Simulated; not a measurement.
# Ba2C3: one candidate structure, part 4 of 4

Aim: relax Ba2C3 from this start, A-type sesquioxide type (P-3m1, No. 164), and see where it ends.

DFT PBE, scalar-relativistic, plane waves, PAW. The steps go on from the part before.

**5. Changing settings: occupations.method tetrahedron, width left out**

File input.yaml:

```yaml
crystal:
  lattice:
    - [4.7857069115, 0.0, 0.0]
    - [-2.3928534558, 4.1445437604, 0.0]
    - [0.0, 0.0, 6.0797783132]
  atoms:
    - { symbol: Ba, position: [0.3333333333, 0.6666666667, 0.2420505827] }
    - { symbol: Ba, position: [0.6666666667, 0.3333333333, 0.7579494173] }
    - { symbol: C, position: [0.0, 0.0, 0.0], spin: 1.58 }
    - { symbol: C, position: [0.3333333333, 0.6666666667, 0.7717738332], spin: -1.51 }
    - { symbol: C, position: [0.6666666667, 0.3333333333, 0.2282261668], spin: -1.51 }
basis:
  ecutwfc: 420
kpoints:
  mp_grid: { grid: [12, 12, 6] }
hamiltonian:
  xc: pbe
scf:
  occupations: { method: tetrahedron }
output:
  forces: true
  eigenvalues: true
  stress: true
magnetization:
  spin_polarized: true
```

The run is started by

```sh
> dft run input.yaml --threads 1 --pin off --max-ram 2560MiB --backend cpu --events-out ev --progress --plain --runs-dir out
```

Standard output:

```text
Warning: output.forces, output.stress, relax.cell or npt_langevin: where a Kohn–Sham band that disperses or a degenerate level is filled in part under the method tetrahedron, the forces or the stress that this run publishes need not agree with its energy (scf.occupations.method in the input reference, under Limitations); prefer a smearing scheme for the forces or the stress
Warning: RAYON_NUM_THREADS=1 ignored (pool sized by the plan → 1); use --threads N
Engine: dft, aarch64-unknown-linux-gnu
Pseudopotentials: kind: paw
Pseudopotential: Ba, paw, valence charge 10, recommended cutoff 420 eV (normal), Ba.paw
Pseudopotential: C, paw, valence charge 4, recommended cutoff 420 eV (normal), C.paw
Functional definition: PBE
  parameter kappa = 0.804
  parameter beta = 0.06672455060314922
  exchange = pbe_x(kappa = kappa, mu = beta*pi^2/3)
  correlation = pbe_c(beta = beta)
Crystal: 5 atoms, lattice volume = 120.590 Å³
Basis set: ecut = 420 eV, 2331 PW (Γ), exchange–correlation on 64×64×90 points (8 copies of the dense FFT grid, shifted against one another)
Bands: 24, of which v1, the nominal top of the filled ones, is band 16 counted from 1 (15 counted from 0)
Symmetry: 12 space group operations
Space group: P-3m1 (ITA 164), of the structure as read, at distance tolerance 4.9e-5 Å
Magnetic group: BNS 164.85 (UNI 1315), of the structure as read, at distance tolerance 4.9e-5 Å
k-points: 100 of 864
Non-local potential: Ba, projectors of the file, l = 0: 3, l = 1: 2, l = 2: 2, l = 3: 2
Non-local potential: C, projectors of the file, l = 0: 2, l = 1: 2, l = 2: 1
PAW form: soft (Blöchl's): semilocal exchange-correlation on the pseudo side does not see the compensation charge
PAW one-centre angular grid: Ba, 194 points (default); XC on 64 Gauss nodes
PAW one-centre angular grid: C, 110 points (default); XC on 64 Gauss nodes
Initial density: superposition of atomic densities (chi_scale 0.1, normalization cell, long waves kept (reshape's long-wave potential 0.03 eV rms))
Starting moments: Σ|m| = 4.6 μB on 3 of 5 sites
Initial wavefunctions: pseudopotential atomic-orbital guess
Functional: x = pbe(κ = 0.804, μ = 0.2195149727645171), c = pbe(β = 0.06672455060314922)
SCF iter   1: F=—  HF=-12642.586324 eV  |F-HF|=—  |Δ(HF+E_count)|=         —  Δρ=3.68e-2 (↑3.68e-2 ↓1.99e-2)  dr2=8.65e0  dr2_m=1.77e-1  M=-2.000 μB ∫|m|=4.027 μB  β_m=0.30  ethr=3.10e-3  ⟨swp⟩=8.0  Hψ=27097  notcnv=0
preconditioner: auto → Kerker (q_TF=auto, 2.187 Å⁻¹)  [metal: no gap  n_scr=22 (ndim 8)  ℏωp=17.9 eV  f_vac=0.000]
spin=Collinear: Kerker preconditioning applied to the charge; magnetization (m = ρ↑ − ρ↓) channel mixes plain (no charge-response kernel on spin).
SCF iter   2: F=—  HF=-12641.659784 eV  |F-HF|=—  |Δ(HF+E_count)|=   9.27e-1  Δρ=1.03e-2 (↑9.21e-3 ↓1.03e-2)  dr2=8.21e-1  dr2_m=2.39e-2  M=-2.000 μB ∫|m|=4.660 μB  β_m=0.30  ethr=3.10e-3  ⟨swp⟩=3.0  Hψ=9563  notcnv=0  defer=490
SCF iter   3: F=—  HF=-12641.597837 eV  |F-HF|=—  |Δ(HF+E_count)|=   6.19e-2  Δρ=7.59e-3 (↑7.26e-3 ↓7.59e-3)  dr2=4.65e-1  dr2_m=1.55e-2  M=-2.000 μB ∫|m|=4.767 μB  β_m=1.00  ethr=2.56e-3  ⟨swp⟩=2.0  Hψ=7013  notcnv=0  defer=503
SCF iter   4: F=—  HF=-12641.533338 eV  |F-HF|=—  |Δ(HF+E_count)|=   6.45e-2  Δρ=5.17e-3 (↑2.96e-3 ↓5.17e-3)  dr2=1.49e-1  dr2_m=6.63e-3  M=-2.000 μB ∫|m|=4.965 μB  β_m=1.00  ethr=1.45e-3  ⟨swp⟩=3.9  Hψ=8976  notcnv=0  defer=502
SCF iter   5: F=—  HF=-12641.533987 eV  |F-HF|=—  |Δ(HF+E_count)|=   6.49e-4  Δρ=4.06e-3 (↑4.06e-3 ↓1.93e-3)  dr2=1.04e-1  dr2_m=2.44e-3  M=-2.000 μB ∫|m|=5.067 μB  β_m=1.00  ethr=4.65e-4  ⟨swp⟩=2.7  Hψ=7947  notcnv=0  defer=507
SCF iter   6: F=—  HF=-12641.535996 eV  |F-HF|=—  |Δ(HF+E_count)|=   2.01e-3  Δρ=1.38e-3 (↑1.38e-3 ↓1.35e-3)  dr2=1.10e-2  dr2_m=2.70e-4  M=-2.000 μB ∫|m|=5.071 μB  β_m=1.00  ethr=3.24e-4  ⟨swp⟩=2.3  Hψ=7172  notcnv=0  defer=522
SCF iter   7: F=—  HF=-12641.545697 eV  |F-HF|=—  |Δ(HF+E_count)|=   9.70e-3  Δρ=1.34e-3 (↑6.99e-4 ↓1.34e-3)  dr2=8.79e-3  dr2_m=2.28e-4  M=-2.000 μB ∫|m|=5.098 μB  β_m=0.30  ethr=3.44e-5  ⟨swp⟩=3.0  Hψ=7643  notcnv=0  defer=521
Mixer restart at iter 7: flushing history
spin-set hold released at iteration 7 (site moments contracting): the magnetisation degrees of freedom join the quasi-Newton model from the next iteration; the mixer history was flushed
SCF iter   8: F=—  HF=-12641.546940 eV  |F-HF|=—  |Δ(HF+E_count)|=   1.24e-3  Δρ=5.65e-4 (↑4.75e-4 ↓5.65e-4)  dr2=1.40e-3  dr2_m=1.47e-4  M=-2.000 μB ∫|m|=5.109 μB  β_m=0.40  ethr=2.75e-5  ⟨swp⟩=2.0  Hψ=5501  notcnv=0  defer=521
SCF iter   9: F=—  HF=-12641.548710 eV  |F-HF|=—  |Δ(HF+E_count)|=   1.77e-3  Δρ=3.64e-4 (↑3.64e-4 ↓3.46e-4)  dr2=7.38e-4  dr2_m=7.97e-5  M=-2.000 μB ∫|m|=5.118 μB  β_m=0.69  ethr=4.38e-6  ⟨swp⟩=2.6  Hψ=6009  notcnv=0  defer=521
SCF iter  10: F=—  HF=-12641.549924 eV  |F-HF|=—  |Δ(HF+E_count)|=   1.21e-3  Δρ=1.58e-4 (↑1.58e-4 ↓1.34e-4)  dr2=2.08e-4  dr2_m=1.17e-5  M=-2.000 μB ∫|m|=5.136 μB  β_m=0.85  ethr=2.31e-6  ⟨swp⟩=3.0  Hψ=7808  notcnv=0  defer=521
SCF iter  11: F=—  HF=-12641.550244 eV  |F-HF|=—  |Δ(HF+E_count)|=   3.20e-4  Δρ=5.40e-5 (↑4.87e-5 ↓5.40e-5)  dr2=8.82e-6  dr2_m=2.00e-6  M=-2.000 μB ∫|m|=5.149 μB  β_m=0.92  ethr=6.49e-7  ⟨swp⟩=3.3  Hψ=9131  notcnv=0  defer=521
SCF iter  12: F=—  HF=-12641.550250 eV  |F-HF|=—  |Δ(HF+E_count)|=   6.24e-6  Δρ=3.43e-5 (↑3.43e-5 ↓2.93e-5)  dr2=1.34e-6  dr2_m=1.00e-6  M=-2.000 μB ∫|m|=5.148 μB  β_m=0.96  ethr=2.76e-8  ⟨swp⟩=3.9  Hψ=8837  notcnv=0  defer=521
SCF iter  13: F=—  HF=-12641.550253 eV  |F-HF|=—  |Δ(HF+E_count)|=   2.94e-6  Δρ=9.59e-6 (↑9.59e-6 ↓6.68e-6)  dr2=2.10e-7  dr2_m=5.02e-8  M=-2.000 μB ∫|m|=5.145 μB  β_m=0.98  ethr=4.20e-9  ⟨swp⟩=3.0  Hψ=9133  notcnv=0  defer=521
iter 14 met the thresholds in force, and the SCF goes on: an eigenvalue changes by 55.17 meV, over its tolerance of 10.00 meV (output.eigenvalues, Limitations)
SCF iter  14: F=-12641.550253 eV  HF=-12641.550253 eV  |F-HF|=3.48e-8  |Δ(HF+E_count)|=   5.52e-7  Δρ=3.71e-6 (↑3.71e-6 ↓1.65e-6)  dr2=6.38e-8  dr2_m=3.71e-9  M=-2.000 μB ∫|m|=5.145 μB  β_m=0.99  ethr=3.13e-10  ⟨swp⟩=8.7  Hψ=23989  notcnv=0
iter 15 met the thresholds in force, and the SCF goes on: an eigenvalue changes by 55.17 meV, over its tolerance of 10.00 meV (output.eigenvalues, Limitations)
SCF iter  15: F=-12641.550253 eV  HF=-12641.550253 eV  |F-HF|=2.00e-10  |Δ(HF+E_count)|=   1.50e-7  Δρ=7.62e-7 (↑7.25e-7 ↓7.62e-7)  dr2=4.53e-9  dr2_m=2.37e-10  M=-2.000 μB ∫|m|=5.145 μB  β_m=1.00  ethr=1.99e-10  ⟨swp⟩=2.0  Hψ=15409  notcnv=0
SCF iter  16: F=-12641.550252 eV  HF=-12641.550252 eV  |F-HF|=8.37e-11  |Δ(HF+E_count)|=   1.03e-7  Δρ=2.63e-7 (↑2.63e-7 ↓1.65e-7)  dr2=3.64e-10  dr2_m=1.10e-11  M=-2.000 μB ∫|m|=5.144 μB  ethr=1.42e-11  ⟨swp⟩=1.3  Hψ=14329  notcnv=0
SCF 1 converged in 16 iterations: F = -12641.550252 eV  dr2 = 3.64e-10
this state was not tested for a lower state beside it, because cold or Methfessel-Paxton smearing, or corrected tetrahedra, fill the levels in a way that the test cannot read (fill_not_monotonic; see scf.lower_state_search)
SCF converged after 16 iterations
an eigenvalue changed by more than its tolerance at an iteration that met the thresholds in force, so the SCF went on 2 times: the last check found none over its tolerance
Magnetization: -2.0000 μB (15.0000 up, 17.0000 down)
Absolute magnetization: 5.1454 μB (∫|ρ↑−ρ↓|, with the PAW one-centre terms)
Spin contamination: 1.1846 ħ² per cell (⟨S²⟩ above its minimum at these occupations)
Per-site moments (μB) at R_I (Å): [(-0.08631598329218372, 1.1402767362047914), (-0.0863159832921839, 1.1402767362047914), (1.4131084651091346, 1.27539673237379), (-1.3697610582875872, 1.1402767362047914), (-1.369761058287587, 1.1402767362047914)]
Free energy (F): -12641.550252 eV
Harris-Foulkes:  -12641.550252 eV  (|F-HF|=8.37e-11)
Internal energy: -12641.550194 eV  (E = F + TS)
E sigma→0 (E₀):  -12641.550252 eV
Entropy (-TS):   -0.000058 eV (-0.012 meV/atom)
Fermi energy:    6.889702 eV
--- Per-component energies (eV) ---
  E_band       = -96.509135
  E_kinetic    = 577.336828
  E_local      = -890.837072  (includes V_loc(G=0)·N_el)
  E_nonlocal   = 199.271314
  E_hartree    = 272.899797
  E_xc         = -474.166287
  E_vxc        = -441.440377  (∫ρ·V_xc dr)
  E_paw        = -10745.432097  (= ΣΔE_a)
  E_vpaw       = -86.639296  (= ΣTr[D̂ρ^β])
  E_aug_tail   = 0.000006  (compensation charges beyond the density's cutoff)
  E_ewald      = -1580.622685
  E_smearing   = -0.000058  (= −TS)
  E_closure    = 0.000000  (closes the sum)
  Σ components = -12641.550252   (vs F -12641.550252, Δ=0.00e0)
--- Forces (eV/Å), atoms counted from 1 ---
  atom   1  Ba    -0.00000000    -0.00000000    -0.00470425
  atom   2  Ba     0.00000000     0.00000000     0.00470425
  atom   3  C      0.00000000     0.00000000     0.00000000
  atom   4  C     -0.00000000    -0.00000000    -0.00473291
  atom   5  C      0.00000000     0.00000000     0.00473291
  max |Σ_I F_I| component: 1.85e-17 eV/Å
--- Stress (GPa, compression-positive) ---
       -0.084650       0.000000       0.000000
       -0.000000      -0.084650       0.000000
        0.000000       0.000000       0.065456
  P = ⅓ Tr σ = -0.0346 GPa (-0.346 kbar)
--- Band table (eV; the first three rows and the last of 200) ---
  k-point 0 ↑: bands = ["-19.8858", "-19.7460", "-5.8214", "-5.2079", "-5.2079", "-4.9642", "-4.9642", "-4.7623", "-2.7482", "-0.8168", "-0.2999", "4.6649", "4.6649", "5.6311", "6.8061", "6.8061", "7.6604", "7.9033", "7.9972", "7.9972", "10.1877", "10.1877", "10.6323", "11.6520"]
  k-point 1 ↑: bands = ["-19.8771", "-19.7550", "-5.7887", "-5.1920", "-5.1920", "-4.9802", "-4.9802", "-4.8716", "-2.6817", "-0.7433", "-0.2403", "4.6456", "4.6456", "5.6097", "6.7148", "6.7148", "7.2948", "7.5166", "8.0750", "8.0750", "10.4400", "10.4400", "10.9877", "12.1846"]
  k-point 2 ↑: bands = ["-19.8537", "-19.7788", "-5.6957", "-5.1491", "-5.1491", "-5.1017", "-5.0234", "-5.0234", "-2.5672", "-0.5857", "-0.1166", "4.6092", "4.6092", "5.5762", "6.5587", "6.5587", "6.6073", "6.9975", "8.2093", "8.2093", "11.1214", "11.1214", "11.4858", "12.9582"]
  k-point 99 ↓: bands = ["-19.8690", "-19.8690", "-6.2960", "-6.2960", "-5.6056", "-5.3810", "-4.9213", "-4.9213", "-1.3417", "-1.3417", "-0.4552", "4.3968", "4.3968", "5.2698", "5.2698", "5.9607", "6.4883", "7.4757", "8.3051", "8.3051", "9.5206", "11.0023", "12.6013", "12.6013"]
```

Wall time 67 s (1 thread of Arm Neoverse V1, shared host); peak memory 0.67 GiB.

```tsv
run	ending	energy change	pressure (GPa)	gap (eV)	abs. moment (μB)	force (eV/Å)	cycles	time
step 4	converged	0	0.0	0.00	5.15	0.01	-	4.7 min
variant	converged	-0.1 meV/atom (σ→0)	0.0	0.00	5.15	0.00	16	67 s
```

Changing the smearing leaves the energy as it was (-0.1 meV/atom).

**6. What came out**

This closing draws on all 4 parts.

Formation energies count from the elements, computed with the same settings in runs not shown here.

Rows marked E are candidates relaxed earlier by the same steps.

| candidate | start | space group at the end | atoms | volume (Å³/atom) | energy above the lowest (meV/atom) | gap on the mesh (eV) | formation energy (eV/atom) | largest moment (μB) |
| --- | --- | --- | --- | --- | --- | --- | --- | --- |
| E1 | corundum type (R-3c, No. 167) | R-3c | 10 | 21.66 | 0.0 | 0.00 | +0.420 | 0.00 |
| A | A-type sesquioxide type (P-3m1, No. 164) | P-3m1 | 5 | 24.12 | 1652.6 | 0.00 | +2.072 | 1.41 |

In words: E1 (R-3c) is lowest, 1653 meV/atom under A. Other structures, not tried here, may lie lower. The lowest formation energy here, +0.42 eV/atom, is positive, so the elements lie lower than the structures tried; another structure of the compound can lie lower.
